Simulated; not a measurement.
Run this with the DFT code, driven from Python and show what comes out.

Script `ch8npsi_ip.py`:
```python
"""Removing and adding an electron on CH8NPSi at fixed geometry."""

import dft as az


def total_energy(molecule, charge=0, unpaired=0):
    calc = molecule.calculation().basis(gaussian="def2-SVPD").functional("cam_b3lyp")
    if charge:
        calc = calc.charge(charge)
    if unpaired:
        calc = calc.spin("collinear", total=unpaired)
    report = calc.run().report
    if report["published_state_doubts"]:
        print("  doubts:", report["published_state_doubts"])
    return report["free_energy_ev"]

GEOMETRY = """
C     0.08040    1.74720   -0.59560
N    -0.35320    0.85280    0.43650
Si    0.42590   -0.59420    0.77210
P    -0.07570   -2.02500   -0.77080
H    -0.07840    1.34750   -1.62290
H    -0.60930    2.69430   -0.55820
H     1.09320    2.13370   -0.48090
H    -1.30540    0.67690    0.35000
H    -0.00790   -1.06270    2.14230
H     1.91950   -0.35780    0.78240
H    -1.46060   -2.29110   -0.25610
H     0.44860   -3.17680   -0.16490
"""

molecule = az.Crystal.molecule()
for line in GEOMETRY.strip().splitlines():
    symbol, *xyz = line.split()
    molecule = molecule.atom(symbol, [float(v) for v in xyz])

# delta-SCF style differences, no relaxation
parent = total_energy(molecule, 0, 0)
cation = total_energy(molecule, 1, 1)
print(f"E(N)   = {parent:.5f} eV")
print(f"E(N-1) = {cation:.5f} eV  (1 unpaired)")
print(f"vertical ionisation energy {cation - parent:.3f} eV")
anion = total_energy(molecule, -1, 1)
print(f"E(N+1) = {anion:.5f} eV  (1 unpaired)")
print(f"vertical electron affinity {parent - anion:.3f} eV" + ("" if anion < parent else " (unbound in this basis)"))
print(f"fundamental gap IP - EA = {cation + anion - 2 * parent:.3f} eV")
```

`python ch8npsi_ip.py` gives:
```text
E(N)   = -19815.59226 eV
E(N-1) = -19806.71540 eV  (1 unpaired)
vertical ionisation energy 8.877 eV
E(N+1) = -19814.08134 eV  (1 unpaired)
vertical electron affinity -1.511 eV (unbound in this basis)
fundamental gap IP - EA = 10.388 eV
```

At this unrelaxed geometry removing an electron costs 8.88 eV and an added one is unbound in this basis (by 1.51 eV).

Total energies depend on the basis set; only differences at equal settings carry meaning. The geometry is a force-field or estimated start, not a minimum of this method, and the basis set is short of its limit. All parts are taken at fixed geometry, without zero-point energy. At an unrelaxed start these energies can be a whole eV from those at the minimum, and a small affinity can change sign. A negative electron affinity means that the anion is unbound here; its size hangs on the basis and tends to about zero as the basis grows, and so does its part in any gap built on it. Timing: 39 s on 1 thread of Intel(R) Xeon(R) Processor @ 2.30GHz (shared host), peak memory 0.93 GiB.
